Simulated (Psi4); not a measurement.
# BrF (bromine fluoride): B3LYP/pcseg-1 (sweep point 6)

Aim: the energy change on altering one bond length of BrF (bromine fluoride) at B3LYP/pcseg-1 (sweep point 6), from 2 runs. 

Program for the calculation: Psi4 1.11.

## Step 1: The system as given

BrF has 2 atoms, charge 0, and is taken as a singlet. SMILES: `FBr`. The shape is that of a PBE0-D4/def2-TZVP optimisation.

Bond lengths: F1–Br2 1.754 Å.

## Step 2: The energy at B3LYP/pcseg-1 (sweep point 6)

The input, brf.in:

```
memory 1600 mb

molecule mol {
  F      0.000000     0.000000     0.023210
  Br     0.000000     0.000000     1.776730
  symmetry c1
}

set basis pcseg-1
set puream true
set scf_type pk
set dft_radial_points 99
set dft_spherical_points 590

e_tot, wfn = energy("b3lyp", return_wfn=True)
print_variables()
```

On the command line:

```console
$ psi4 brf.in brf.out -n 1
```

brf.out:

```text
[...]
  Running in c1 symmetry.
[...]
  Nuclear repulsion =   95.060690132447888
[...]
  Multiplicity = 1
[...]
  Nalpha       = 22
  Nbeta        = 22
[...]
    Number of basis functions: 41
[...]
   @RKS iter   1: -2673.55616404929015   -1.44111e+00   1.26713e-02 ADIIS/DIIS
[...]
   @RKS iter   8: -2673.64282382534884   -4.13957e-09   1.13007e-07 DIIS
[...]
    Orbital Energies [Eh]
    ---------------------
    Doubly Occupied:
       1A   -482.808916     2A    -62.501274     3A    -56.357622
       4A    -56.350700     5A    -56.350700     6A    -24.707679
       7A     -8.746731     8A     -6.610985     9A     -6.586148
      10A     -6.586148    11A     -2.726071    12A     -2.718964
      13A     -2.718964    14A     -2.699311    15A     -2.699311
      16A     -1.221789    17A     -0.797517    18A     -0.512562
      19A     -0.467806    20A     -0.467806    21A     -0.313807
      22A     -0.313807
[...]
  @RKS Final Energy: -2673.64282382534884
   => Energetics <=
    Nuclear Repulsion Energy =             95.0606901324478883
    One-Electron Energy =               -3909.3211685455844417
    Two-Electron Energy =                1222.4911295101424002
    DFT Exchange-Correlation Energy =     -81.8734749223543758
    Empirical Dispersion Energy =           0.0000000000000000
    VV10 Nonlocal Energy =                  0.0000000000000000
    Total Energy =                      -2673.6428238253488416
[...]
 Multipole Moments:
 ------------------------------------------------------------------------------------
     Multipole            Electronic (a.u.)      Nuclear  (a.u.)        Total (a.u.)
 ------------------------------------------------------------------------------------
 L = 1.  Multiply by 2.5417464519 to convert [e a0] to [Debye]
 Dipole X            :         -0.0000000            0.0000000           -0.0000000
 Dipole Y            :          0.0000000            0.0000000            0.0000000
 Dipole Z            :          2.1481542           -1.5337389            0.6144153
 Magnitude           :                                                    0.6144153
[...]
```

Run time: 4.5 s. Hardware: 1 thread of Intel Xeon at 2.70GHz, shared host; peak memory 0.33 GiB.

## Step 3: The distorted shape at the same level

The input, calc.inp:

```
memory 1.6 GB

molecule {
  F      0.000000     0.000000    -0.853570
  Br     0.000000     0.000000     1.776730
  units angstrom
  symmetry c1
}

set basis pcseg-1
set reference rks
set puream true
set scf_type pk
set dft_radial_points 99
set dft_spherical_points 590

E = energy('b3lyp')
```

On the command line:

```console
$ psi4 calc.inp calc.out -n 1
```

calc.out:

```text
[...]
  Running in c1 symmetry.
[...]
  Nuclear repulsion =   63.373311546610658
[...]
  Multiplicity = 1
[...]
  Nalpha       = 22
  Nbeta        = 22
[...]
    Number of basis functions: 41
[...]
   @RKS iter   1: -2673.39013813651854   -1.63841e+00   1.55089e-02 DIIS/ADIIS
[...]
   @RKS iter  10: -2673.55564361964389   -5.23460e-09   6.95939e-07 DIIS
[...]
    Orbital Energies [Eh]
    ---------------------
    Doubly Occupied:
       1A   -482.839139     2A    -62.529989     3A    -56.386900
       4A    -56.379527     5A    -56.379527     6A    -24.689017
       7A     -8.771291     8A     -6.635577     9A     -6.610792
      10A     -6.610792    11A     -2.749879    12A     -2.743506
      13A     -2.743506    14A     -2.723975    15A     -2.723975
      16A     -1.123499    17A     -0.818534    18A     -0.412733
      19A     -0.393386    20A     -0.393386    21A     -0.354578
      22A     -0.354578
[...]
  @RKS Final Energy: -2673.55564361964389
   => Energetics <=
    Nuclear Repulsion Energy =             63.3733115466106582
    One-Electron Energy =               -3845.6475955267342215
    Two-Electron Energy =                1190.4659708976748789
    DFT Exchange-Correlation Energy =     -81.7473305371953387
    Empirical Dispersion Energy =           0.0000000000000000
    VV10 Nonlocal Energy =                  0.0000000000000000
    Total Energy =                      -2673.5556436196443428
[...]
 Multipole Moments:
 ------------------------------------------------------------------------------------
     Multipole            Electronic (a.u.)      Nuclear  (a.u.)        Total (a.u.)
 ------------------------------------------------------------------------------------
 L = 1.  Multiply by 2.5417464519 to convert [e a0] to [Debye]
 Dipole X            :         -0.0000000            0.0000000           -0.0000000
 Dipole Y            :         -0.0000000            0.0000000           -0.0000000
 Dipole Z            :          3.4215843           -2.3006258            1.1209584
 Magnitude           :                                                    1.1209584
[...]
```

Wall time 5.1 s (1 thread of Intel Xeon at 2.70GHz, shared host); peak memory 0.32 GiB.

## Step 4: Results

At B3LYP/pcseg-1 (sweep point 6):

```
                                                          quantity           value
                                         first shape: total energy  -2673.64282 Eh
                                        first shape: dipole moment          1.56 D
                                          first shape: HOMO energy        -8.54 eV
                                          first shape: LUMO energy        -3.55 eV
                                        first shape: HOMO–LUMO gap         4.99 eV
                                     distorted shape: total energy  -2673.55564 Eh
                                    distorted shape: dipole moment          2.85 D
                                      distorted shape: HOMO energy        -9.65 eV
                                      distorted shape: LUMO energy        -7.82 eV
                                    distorted shape: HOMO–LUMO gap         1.83 eV
energy change with the F1–Br2 bond stretched from 1.754 to 2.630 Å        2.372 eV
```

**Reading.** One bond (distorted shape) is far stretched, which a spin-restricted single reference describes badly; a broken-symmetry solution may lie lower. With the F1–Br2 bond stretched from 1.754 to 2.630 Å the energy rises by 2.37 eV (55 kcal/mol). The first shape isn't relaxed at this level, so the change isn't measured from a minimum. A restricted reference can't describe the breaking bond well at this length.
